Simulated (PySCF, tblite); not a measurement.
# C₇H₃F₆I, a complex of two parts: infrared bands, NMR shifts and interaction energy, part 2 of 3

tblite 0.8.0 and PySCF 2.14.0. Atoms count from 0, parts from 1.

## (5) Counterpoise and decomposition: PBE0-D3(BJ)/def2-SVPD

Job settings and geometry (Å):

```
{"job": {"kind": "inter", "xc": "PBE0", "basis": "def2-SVPD", "disp": "d3bj", "pairs": false}, "charge": 0, "multiplicity": 1, "parts": [{"atoms": "0-11", "charge": 0, "multiplicity": 1}, {"atoms": "12-16", "charge": 0, "multiplicity": 1}]}
F     -2.723866     0.259758    -0.110145
C     -1.400384     0.140826    -0.042902
C     -0.815353    -1.121607    -0.022374
F     -1.579943    -2.211946    -0.077524
C      0.568303    -1.240758     0.045924
F      1.122872    -2.451708     0.052719
C      1.375583    -0.113806     0.095627
I      3.452458    -0.306253     0.167302
C      0.785436     1.141512     0.078423
F      1.549191     2.229441     0.130020
C     -0.597288     1.276210     0.009408
F     -1.152634     2.486379    -0.003505
C      0.613777    -0.950671    -3.832046
F      0.299720    -0.197650    -2.729468
H     -0.125974    -0.737342    -4.602618
H      0.582019    -2.000444    -3.540176
H      1.613023    -0.664624    -4.158792
```

With the program's defaults for keys left out, this is: PBE0-D3(BJ)/def2-SVPD interaction energy, counterpoise and uncorrected, gas phase.

The program printed:

```text
part 1, own basis, geometry of the cluster
coarse grid: 65608 points
cycle   1  E = -1020.0199007553  dE = -2.522e+01  |g| = 3.946e+00  |ddm| = 4.117e+01
cycle   2  E = -983.3998533554  dE =  3.662e+01  |g| = 8.777e+00  |ddm| = 8.288e+01
cycle   3  E = -1023.5561939343  dE = -4.016e+01  |g| = 1.536e+00  |ddm| = 7.257e+01
cycle   4  E = -1023.7924623133  dE = -2.363e-01  |g| = 1.357e+00  |ddm| = 5.905e+00
cycle   5  E = -1024.2452276084  dE = -4.528e-01  |g| = 3.437e-01  |ddm| = 3.491e+00
cycle   6  E = -1024.2669189414  dE = -2.169e-02  |g| = 2.052e-01  |ddm| = 1.784e+00
cycle   7  E = -1024.2773268142  dE = -1.041e-02  |g| = 5.023e-02  |ddm| = 5.196e-01
cycle   8  E = -1024.2777450927  dE = -4.183e-04  |g| = 1.087e-02  |ddm| = 1.081e-01
cycle   9  E = -1024.2777670372  dE = -2.194e-05  |g| = 3.260e-03  |ddm| = 2.295e-02
cycle  10  E = -1024.2777691750  dE = -2.138e-06  |g| = 7.232e-04  |ddm| = 1.195e-02
final grid: 139312 points
cycle  11  E = -1024.2778496794  dE =  9.445e-09  |g| = 9.875e-04  |ddm| = 1.011e-02
cycle  12  E = -1024.2778494491  dE =  2.303e-07  |g| = 1.512e-03  |ddm| = 4.048e-03
cycle  13  E = -1024.2778498548  dE = -4.057e-07  |g| = 1.333e-04  |ddm| = 2.369e-03
cycle  14  E = -1024.2778498586  dE = -3.723e-09  |g| = 2.781e-05  |ddm| = 2.904e-04
cycle  15  E = -1024.2778498587  dE = -1.828e-10  |g| = 8.181e-06  |ddm| = 1.314e-04
converged SCF energy = -1024.2778498587

part 2, own basis, geometry of the cluster
coarse grid: 4032 points
cycle   1  E = -139.4562970780  dE =  3.424e-03  |g| = 3.600e-01  |ddm| = 2.155e+00
cycle   2  E = -139.4347861447  dE =  2.151e-02  |g| = 5.246e-01  |ddm| = 6.134e-01
cycle   3  E = -139.4786750432  dE = -4.389e-02  |g| = 2.753e-02  |ddm| = 3.281e-01
cycle   4  E = -139.4787988866  dE = -1.238e-04  |g| = 6.608e-03  |ddm| = 2.764e-02
cycle   5  E = -139.4788080472  dE = -9.161e-06  |g| = 2.787e-03  |ddm| = 8.685e-03
final grid: 38928 points
cycle   6  E = -139.4975791715  dE = -1.011e-05  |g| = 3.944e-03  |ddm| = 1.986e-02
cycle   7  E = -139.4975767506  dE =  2.421e-06  |g| = 5.539e-03  |ddm| = 6.633e-03
cycle   8  E = -139.4975818941  dE = -5.143e-06  |g| = 3.038e-04  |ddm| = 3.534e-03
cycle   9  E = -139.4975819103  dE = -1.625e-08  |g| = 1.009e-04  |ddm| = 3.533e-04
cycle  10  E = -139.4975819126  dE = -2.266e-09  |g| = 1.150e-05  |ddm| = 9.664e-05
cycle  11  E = -139.4975819126  dE = -2.487e-11  |g| = 1.049e-06  |ddm| = 1.250e-05
converged SCF energy = -139.4975819126

part 1, own basis, relaxed alone
coarse grid: 65608 points
cycle   1  E = -1020.0149373690  dE = -2.522e+01  |g| = 3.948e+00  |ddm| = 4.102e+01
cycle   2  E = -983.3499483366  dE =  3.666e+01  |g| = 8.781e+00  |ddm| = 8.281e+01
cycle   3  E = -1023.5564125570  dE = -4.021e+01  |g| = 1.535e+00  |ddm| = 7.256e+01
cycle   4  E = -1023.7882638392  dE = -2.319e-01  |g| = 1.361e+00  |ddm| = 5.892e+00
cycle   5  E = -1024.2452002786  dE = -4.569e-01  |g| = 3.444e-01  |ddm| = 3.488e+00
cycle   6  E = -1024.2669353481  dE = -2.174e-02  |g| = 2.062e-01  |ddm| = 1.779e+00
cycle   7  E = -1024.2774486744  dE = -1.051e-02  |g| = 5.032e-02  |ddm| = 5.195e-01
cycle   8  E = -1024.2778691061  dE = -4.204e-04  |g| = 1.086e-02  |ddm| = 1.080e-01
cycle   9  E = -1024.2778910516  dE = -2.195e-05  |g| = 3.264e-03  |ddm| = 2.282e-02
cycle  10  E = -1024.2778931936  dE = -2.142e-06  |g| = 7.254e-04  |ddm| = 1.194e-02
final grid: 139312 points
cycle  11  E = -1024.2780174772  dE =  1.321e-08  |g| = 9.862e-04  |ddm| = 9.763e-03
cycle  12  E = -1024.2780172446  dE =  2.326e-07  |g| = 1.512e-03  |ddm| = 4.058e-03
cycle  13  E = -1024.2780176528  dE = -4.082e-07  |g| = 1.357e-04  |ddm| = 2.397e-03
cycle  14  E = -1024.2780176567  dE = -3.897e-09  |g| = 2.799e-05  |ddm| = 2.958e-04
cycle  15  E = -1024.2780176568  dE = -1.878e-10  |g| = 8.092e-06  |ddm| = 1.321e-04
converged SCF energy = -1024.2780176568

part 2, own basis, relaxed alone
coarse grid: 4032 points
cycle   1  E = -139.4572092756  dE =  1.176e-02  |g| = 3.582e-01  |ddm| = 2.155e+00
cycle   2  E = -139.4366870286  dE =  2.052e-02  |g| = 5.174e-01  |ddm| = 6.070e-01
cycle   3  E = -139.4792755019  dE = -4.259e-02  |g| = 2.758e-02  |ddm| = 3.240e-01
cycle   4  E = -139.4793993754  dE = -1.239e-04  |g| = 6.468e-03  |ddm| = 2.711e-02
cycle   5  E = -139.4794080852  dE = -8.710e-06  |g| = 2.778e-03  |ddm| = 8.513e-03
final grid: 38928 points
cycle   6  E = -139.4975229456  dE = -1.030e-05  |g| = 3.336e-03  |ddm| = 2.392e-02
cycle   7  E = -139.4975214174  dE =  1.528e-06  |g| = 4.559e-03  |ddm| = 5.951e-03
cycle   8  E = -139.4975249825  dE = -3.565e-06  |g| = 3.134e-04  |ddm| = 3.004e-03
cycle   9  E = -139.4975249999  dE = -1.742e-08  |g| = 1.006e-04  |ddm| = 3.509e-04
cycle  10  E = -139.4975250021  dE = -2.175e-09  |g| = 1.102e-05  |ddm| = 9.217e-05
cycle  11  E = -139.4975250021  dE = -2.385e-11  |g| = 1.025e-06  |ddm| = 1.298e-05
converged SCF energy = -139.4975250021

cluster
final grid: 178240 points
cycle   1  E = -1163.7783823104  dE = -3.455e-03  |g| = 3.195e-02  |ddm| = 1.982e+00
cycle   2  E = -1163.7780361212  dE =  3.462e-04  |g| = 5.216e-02  |ddm| = 1.993e-01
cycle   3  E = -1163.7786076125  dE = -5.715e-04  |g| = 6.245e-03  |ddm| = 1.111e-01
cycle   4  E = -1163.7786159475  dE = -8.335e-06  |g| = 1.729e-03  |ddm| = 1.809e-02
cycle   5  E = -1163.7786165705  dE = -6.230e-07  |g| = 7.213e-04  |ddm| = 5.725e-03
cycle   6  E = -1163.7786166918  dE = -1.213e-07  |g| = 1.811e-04  |ddm| = 1.957e-03
cycle   7  E = -1163.7786166981  dE = -6.297e-09  |g| = 4.772e-05  |ddm| = 3.738e-04
cycle   8  E = -1163.7786166986  dE = -4.488e-10  |g| = 1.115e-05  |ddm| = 1.034e-04
converged SCF energy = -1163.7786166986

part 1 in the basis of the cluster
final grid: 178240 points
cycle   1  E = -1024.2800320032  dE = -2.180e-03  |g| = 5.043e-03  |ddm| = 1.722e+00
cycle   2  E = -1024.2800363450  dE = -4.342e-06  |g| = 4.682e-03  |ddm| = 9.914e-02
cycle   3  E = -1024.2800402577  dE = -3.913e-06  |g| = 2.214e-03  |ddm| = 1.396e-02
cycle   4  E = -1024.2800411722  dE = -9.145e-07  |g| = 5.305e-04  |ddm| = 6.229e-03
cycle   5  E = -1024.2800412258  dE = -5.356e-08  |g| = 2.524e-04  |ddm| = 2.610e-03
cycle   6  E = -1024.2800412423  dE = -1.651e-08  |g| = 3.252e-05  |ddm| = 6.468e-04
cycle   7  E = -1024.2800412426  dE = -2.708e-10  |g| = 6.568e-06  |ddm| = 9.274e-05
converged SCF energy = -1024.2800412426

part 2 in the basis of the cluster
final grid: 178240 points
cycle   1  E = -139.4983299970  dE = -7.513e-04  |g| = 2.223e-03  |ddm| = 8.499e-01
cycle   2  E = -139.4983313698  dE = -1.373e-06  |g| = 1.355e-03  |ddm| = 3.076e-02
cycle   3  E = -139.4983315783  dE = -2.085e-07  |g| = 7.949e-04  |ddm| = 1.972e-03
cycle   4  E = -139.4983316814  dE = -1.031e-07  |g| = 1.157e-04  |ddm| = 6.789e-04
cycle   5  E = -139.4983316837  dE = -2.261e-09  |g| = 2.564e-05  |ddm| = 1.365e-04
cycle   6  E = -139.4983316838  dE = -1.597e-10  |g| = 1.338e-06  |ddm| = 2.886e-05
converged SCF energy = -139.4983316838

Interaction energy (kcal/mol)
  counterpoise       -1.870
  uncorrected        -3.716
  dispersion part    -1.717
  deformation         0.068
  binding            -1.802

Decomposition of the uncorrected value (kcal/mol)
  electrostatic      -3.094
  Pauli               3.409
  orbital            -2.315
  dispersion         -1.717

Charge of each part in the cluster: -0.007 0.007
```

Wall time 7.8 min (1 thread of Intel Xeon at 2.50GHz, shared host); peak memory 1.3 GiB.

Contacts at this geometry (a selection, picked against the atoms' radii; other short pairs can be missing):

```tsv
atoms	distance (Å)	kind (by distance and angle)	angle (°)
C4···F13	2.98	inside the van der Waals sum	–
```

The decomposition goes in steps from the parts' own densities: electrostatics between them unchanged, then the rise on making their orbitals orthogonal (called Pauli here; it holds the exchange-correlation between the parts too, so it can be small or negative at long range), then orbital relaxation, then the dispersion term. Charges of the parts share the cluster's density out in proportion to the parts' own densities.

The SCF energies in the log hold no dispersion term; the tabulated energies do.

The parts:

```tsv
part	SMILES	deformation (kcal/mol)	HOMO alone (eV)	charge in the cluster (e)
1	Fc1c(F)c(F)c(I)c(F)c1F	0.10	-7.61	-0.007
2	CF	-0.04	-9.90	0.007
```

A deformation below zero shows that the part was relaxed at another level.

## (6) Interaction energy: B3LYP/def2-SVP

Same as in step 5 but for these lines:

```diff
@@ -1,2 +1,2 @@
-{"job": {"kind": "inter", "xc": "PBE0", "basis": "def2-SVPD", "disp": "d3bj", "pairs": false}, "charge": 0, "multiplicity": 1, "parts": [{"atoms": "0-11", "charge": 0, "multiplicity": 1}, {"atoms": "12-16", "charge": 0, "multiplicity": 1}]}
+{"job": {"kind": "inter", "xc": "B3LYP", "basis": "def2-SVP"}, "charge": 0, "multiplicity": 1, "parts": [{"atoms": "0-11", "charge": 0, "multiplicity": 1}, {"atoms": "12-16", "charge": 0, "multiplicity": 1}]}
 F     -2.723866     0.259758    -0.110145
```

Method: B3LYP/def2-SVP interaction energy, counterpoise and uncorrected, gas phase.

The program printed:

```text
part 1, own basis, geometry of the cluster
coarse grid: 65608 points
cycle   1  E = -1020.9715005515  dE = -2.507e+01  |g| = 3.845e+00  |ddm| = 1.372e+01
cycle   2  E = -999.8895323094  dE =  2.108e+01  |g| = 7.185e+00  |ddm| = 3.109e+01
cycle   3  E = -1023.8945802643  dE = -2.401e+01  |g| = 1.901e+00  |ddm| = 2.909e+01
cycle   4  E = -1024.5207132958  dE = -6.261e-01  |g| = 1.338e+00  |ddm| = 4.281e+00
cycle   5  E = -1024.9650807018  dE = -4.444e-01  |g| = 4.710e-01  |ddm| = 2.136e+00
cycle   6  E = -1025.0119645513  dE = -4.688e-02  |g| = 2.518e-01  |ddm| = 8.007e-01
cycle   7  E = -1025.0257620462  dE = -1.380e-02  |g| = 5.266e-02  |ddm| = 3.571e-01
cycle   8  E = -1025.0262621474  dE = -5.001e-04  |g| = 9.357e-03  |ddm| = 7.095e-02
cycle   9  E = -1025.0262775260  dE = -1.538e-05  |g| = 4.160e-03  |ddm| = 1.323e-02
cycle  10  E = -1025.0262815249  dE = -3.999e-06  |g| = 8.333e-04  |ddm| = 6.158e-03
final grid: 139312 points
cycle  11  E = -1025.0263209971  dE =  3.285e-07  |g| = 1.493e-03  |ddm| = 4.353e-03
cycle  12  E = -1025.0263193832  dE =  1.614e-06  |g| = 2.875e-03  |ddm| = 5.082e-03
cycle  13  E = -1025.0263216107  dE = -2.227e-06  |g| = 2.299e-04  |ddm| = 3.304e-03
cycle  14  E = -1025.0263216269  dE = -1.618e-08  |g| = 5.306e-05  |ddm| = 3.440e-04
cycle  15  E = -1025.0263216274  dE = -5.630e-10  |g| = 8.648e-06  |ddm| = 8.140e-05
converged SCF energy = -1025.0263216274

part 2, own basis, geometry of the cluster
coarse grid: 4032 points
cycle   1  E = -139.5756651048  dE =  1.515e-02  |g| = 4.613e-01  |ddm| = 1.929e+00
cycle   2  E = -139.5433794659  dE =  3.229e-02  |g| = 6.584e-01  |ddm| = 7.651e-01
cycle   3  E = -139.6104052725  dE = -6.703e-02  |g| = 3.671e-02  |ddm| = 4.396e-01
cycle   4  E = -139.6106524887  dE = -2.472e-04  |g| = 1.522e-02  |ddm| = 3.760e-02
cycle   5  E = -139.6107090744  dE = -5.659e-05  |g| = 2.606e-03  |ddm| = 1.438e-02
cycle   6  E = -139.6107104356  dE = -1.361e-06  |g| = 8.298e-05  |ddm| = 1.990e-03
final grid: 38928 points
cycle   7  E = -139.6301708838  dE = -9.603e-06  |g| = 5.042e-03  |ddm| = 9.562e-03
cycle   8  E = -139.6301666141  dE =  4.270e-06  |g| = 7.096e-03  |ddm| = 7.581e-03
cycle   9  E = -139.6301759315  dE = -9.317e-06  |g| = 4.471e-04  |ddm| = 4.370e-03
cycle  10  E = -139.6301759714  dE = -3.990e-08  |g| = 8.257e-05  |ddm| = 4.313e-04
cycle  11  E = -139.6301759727  dE = -1.285e-09  |g| = 6.621e-06  |ddm| = 6.070e-05
cycle  12  E = -139.6301759727  dE = -5.770e-12  |g| = 7.856e-07  |ddm| = 3.583e-06
converged SCF energy = -139.6301759727

part 1, own basis, relaxed alone
coarse grid: 65608 points
cycle   1  E = -1020.9689415316  dE = -2.507e+01  |g| = 3.846e+00  |ddm| = 1.365e+01
cycle   2  E = -999.8709790268  dE =  2.110e+01  |g| = 7.185e+00  |ddm| = 3.096e+01
cycle   3  E = -1023.9444502234  dE = -2.407e+01  |g| = 1.875e+00  |ddm| = 2.896e+01
cycle   4  E = -1024.5197272058  dE = -5.753e-01  |g| = 1.338e+00  |ddm| = 4.149e+00
cycle   5  E = -1024.9687145937  dE = -4.490e-01  |g| = 4.593e-01  |ddm| = 2.123e+00
cycle   6  E = -1025.0125204689  dE = -4.381e-02  |g| = 2.493e-01  |ddm| = 7.836e-01
cycle   7  E = -1025.0259836703  dE = -1.346e-02  |g| = 5.031e-02  |ddm| = 3.471e-01
cycle   8  E = -1025.0264402211  dE = -4.566e-04  |g| = 8.741e-03  |ddm| = 6.762e-02
cycle   9  E = -1025.0264530807  dE = -1.286e-05  |g| = 3.999e-03  |ddm| = 1.237e-02
cycle  10  E = -1025.0264566367  dE = -3.556e-06  |g| = 6.916e-04  |ddm| = 5.720e-03
final grid: 139312 points
cycle  11  E = -1025.0265478934  dE =  2.016e-07  |g| = 1.224e-03  |ddm| = 3.931e-03
cycle  12  E = -1025.0265468404  dE =  1.053e-06  |g| = 2.336e-03  |ddm| = 4.109e-03
cycle  13  E = -1025.0265483044  dE = -1.464e-06  |g| = 1.945e-04  |ddm| = 2.674e-03
cycle  14  E = -1025.0265483160  dE = -1.163e-08  |g| = 4.469e-05  |ddm| = 2.924e-04
cycle  15  E = -1025.0265483164  dE = -3.988e-10  |g| = 7.990e-06  |ddm| = 6.790e-05
converged SCF energy = -1025.0265483164

part 2, own basis, relaxed alone
coarse grid: 4032 points
cycle   1  E = -139.5768103072  dE =  2.289e-02  |g| = 4.591e-01  |ddm| = 1.933e+00
cycle   2  E = -139.5458098656  dE =  3.100e-02  |g| = 6.508e-01  |ddm| = 7.611e-01
cycle   3  E = -139.6111449520  dE = -6.534e-02  |g| = 3.622e-02  |ddm| = 4.360e-01
cycle   4  E = -139.6113835945  dE = -2.386e-04  |g| = 1.493e-02  |ddm| = 3.675e-02
cycle   5  E = -139.6114379912  dE = -5.440e-05  |g| = 2.619e-03  |ddm| = 1.419e-02
cycle   6  E = -139.6114393788  dE = -1.388e-06  |g| = 8.214e-05  |ddm| = 2.015e-03
final grid: 38928 points
cycle   7  E = -139.6301832062  dE = -9.931e-06  |g| = 4.504e-03  |ddm| = 9.841e-03
cycle   8  E = -139.6301801749  dE =  3.031e-06  |g| = 6.145e-03  |ddm| = 6.967e-03
cycle   9  E = -139.6301874608  dE = -7.286e-06  |g| = 4.756e-04  |ddm| = 3.909e-03
cycle  10  E = -139.6301875042  dE = -4.341e-08  |g| = 6.258e-05  |ddm| = 4.226e-04
cycle  11  E = -139.6301875049  dE = -6.760e-10  |g| = 6.343e-06  |ddm| = 4.286e-05
converged SCF energy = -139.6301875049

cluster
final grid: 178240 points
cycle   1  E = -1164.6604337187  dE = -4.978e-03  |g| = 3.171e-02  |ddm| = 7.831e-01
cycle   2  E = -1164.6600795735  dE =  3.541e-04  |g| = 5.227e-02  |ddm| = 1.052e-01
cycle   3  E = -1164.6606494076  dE = -5.698e-04  |g| = 7.239e-03  |ddm| = 6.529e-02
cycle   4  E = -1164.6606606408  dE = -1.123e-05  |g| = 2.063e-03  |ddm| = 1.214e-02
cycle   5  E = -1164.6606614817  dE = -8.409e-07  |g| = 8.829e-04  |ddm| = 3.043e-03
cycle   6  E = -1164.6606616675  dE = -1.858e-07  |g| = 2.343e-04  |ddm| = 1.269e-03
cycle   7  E = -1164.6606616780  dE = -1.045e-08  |g| = 5.480e-05  |ddm| = 3.113e-04
cycle   8  E = -1164.6606616786  dE = -6.148e-10  |g| = 1.377e-05  |ddm| = 6.392e-05
converged SCF energy = -1164.6606616786

part 1 in the basis of the cluster
final grid: 178240 points
cycle   1  E = -1025.0268021873  dE = -4.798e-04  |g| = 1.424e-03  |ddm| = 1.071e-01
cycle   2  E = -1025.0268032667  dE = -1.079e-06  |g| = 7.474e-04  |ddm| = 6.758e-03
cycle   3  E = -1025.0268033123  dE = -4.564e-08  |g| = 5.645e-04  |ddm| = 1.760e-03
cycle   4  E = -1025.0268033685  dE = -5.612e-08  |g| = 1.219e-04  |ddm| = 8.302e-04
cycle   5  E = -1025.0268033721  dE = -3.681e-09  |g| = 3.287e-05  |ddm| = 1.985e-04
cycle   6  E = -1025.0268033724  dE = -2.497e-10  |g| = 4.597e-06  |ddm| = 3.968e-05
converged SCF energy = -1025.0268033724

part 2 in the basis of the cluster
final grid: 178240 points
cycle   1  E = -139.6344240390  dE = -4.251e-03  |g| = 1.943e-02  |ddm| = 5.925e-01
cycle   2  E = -139.6344105452  dE =  1.349e-05  |g| = 2.417e-02  |ddm| = 3.459e-02
cycle   3  E = -139.6345012441  dE = -9.070e-05  |g| = 2.407e-03  |ddm| = 1.899e-02
cycle   4  E = -139.6345020163  dE = -7.722e-07  |g| = 1.115e-03  |ddm| = 2.357e-03
cycle   5  E = -139.6345023253  dE = -3.090e-07  |g| = 4.731e-05  |ddm| = 9.982e-04
cycle   6  E = -139.6345023258  dE = -5.229e-10  |g| = 4.577e-06  |ddm| = 4.534e-05
converged SCF energy = -139.6345023258

Interaction energy (kcal/mol)
  counterpoise        0.404
  uncorrected        -2.615
  dispersion part     0.000
  deformation         0.149
  binding             0.554

Decomposition of the uncorrected value (kcal/mol)
  electrostatic      -2.145
  Pauli               2.797
  orbital            -3.267
  dispersion          0.000

Charge of each part in the cluster: -0.005 0.005
```

Wall time 3.6 min (1 thread of Intel Xeon at 2.50GHz, shared host); peak memory 1.1 GiB.

In short: 0.40 kcal/mol with counterpoise, basis-set superposition error 3.02.

[end of part 2 of 3]
